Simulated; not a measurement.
# TiPt8: the cost of one run

Method: DFT PBE, scalar-relativistic, plane waves, PAW.

## (1) The starting structure

Symmetry: I4/mmm, No. 139, tetragonal system. Conventional cell: a = 8.312 Å, b = 8.312 Å, c = 3.897 Å, α = 90.00°, β = 90.00°, γ = 90.00°. Ti (site symmetry 4/mmm) has 12 Pt at 2.72 to 2.77 Å as nearest neighbours. Around Pt (site symmetry m2m) lie 10 Pt at 2.74 to 2.78 Å and 2 Ti at 2.77 Å. Pt (site symmetry m2m) is surrounded by 1 Ti at 2.72 Å and 11 Pt at 2.74 to 2.88 Å.

Coordinates:

```cif
data_structure
_symmetry_space_group_name_H-M 'I4/mmm'
_symmetry_Int_Tables_number 139
_cell_length_a 8.3120
_cell_length_b 8.3120
_cell_length_c 3.8970
_cell_angle_alpha 90.000
_cell_angle_beta 90.000
_cell_angle_gamma 90.000
_cell_volume 269.24
loop_
_atom_site_label
_atom_site_type_symbol
_atom_site_symmetry_multiplicity
_atom_site_Wyckoff_symbol
_atom_site_fract_x
_atom_site_fract_y
_atom_site_fract_z
_atom_site_occupancy
Ti1 Ti 2 a 0.00000 0.00000 0.00000 1
Pt1 Pt 8 h 0.83300 0.83300 0.50000 1
Pt2 Pt 8 i 0.82700 0.50000 0.50000 1
```

(A quick probe on a coarse mesh, which set the mesh and smearing, is not shown.)

## (3) Coarse relaxation

File input.yaml:

```yaml
crystal:
  lattice:
    - [-4.156, 4.156, 1.9485]
    - [4.156, -4.156, 1.9485]
    - [4.156, 4.156, -1.9485]
  atoms:
    - { symbol: Ti, position: [0.0, 0.0, 0.0] }
    - { symbol: Pt, position: [0.333, 0.333, 0.666] }
    - { symbol: Pt, position: [0.333, 0.667, 0.0] }
    - { symbol: Pt, position: [0.667, 0.667, 0.334] }
    - { symbol: Pt, position: [0.667, 0.333, 0.0] }
    - { symbol: Pt, position: [0.0, 0.327, 0.327] }
    - { symbol: Pt, position: [0.327, 0.0, 0.327] }
    - { symbol: Pt, position: [0.0, 0.673, 0.673] }
    - { symbol: Pt, position: [0.673, 0.0, 0.673] }
basis:
  ecutwfc: 420
kpoints:
  mp_grid: { grid: [6, 6, 6] }
hamiltonian:
  xc: pbe
scf:
  occupations: { method: gaussian, width: 0.1 }
  lower_state_search: "off"
output:
  forces: true
  stress: true
  eigenvalues: true
relax:
  adjacent_minimum: "off"
  f_tol: 0.04
  max_steps: 70
  cell: { stress_tol: 0.4 }
```

Started as:

```console
dft run input.yaml --threads 1 --pin off --max-ram 2560MiB --backend cpu --events-out ev --progress --plain --runs-dir out
```

**Question.** How long does this run take on 1 thread of Arm Neoverse V1, shared host, and how much memory does it need?

About 2.6 min, with a peak of 0.61 GiB.
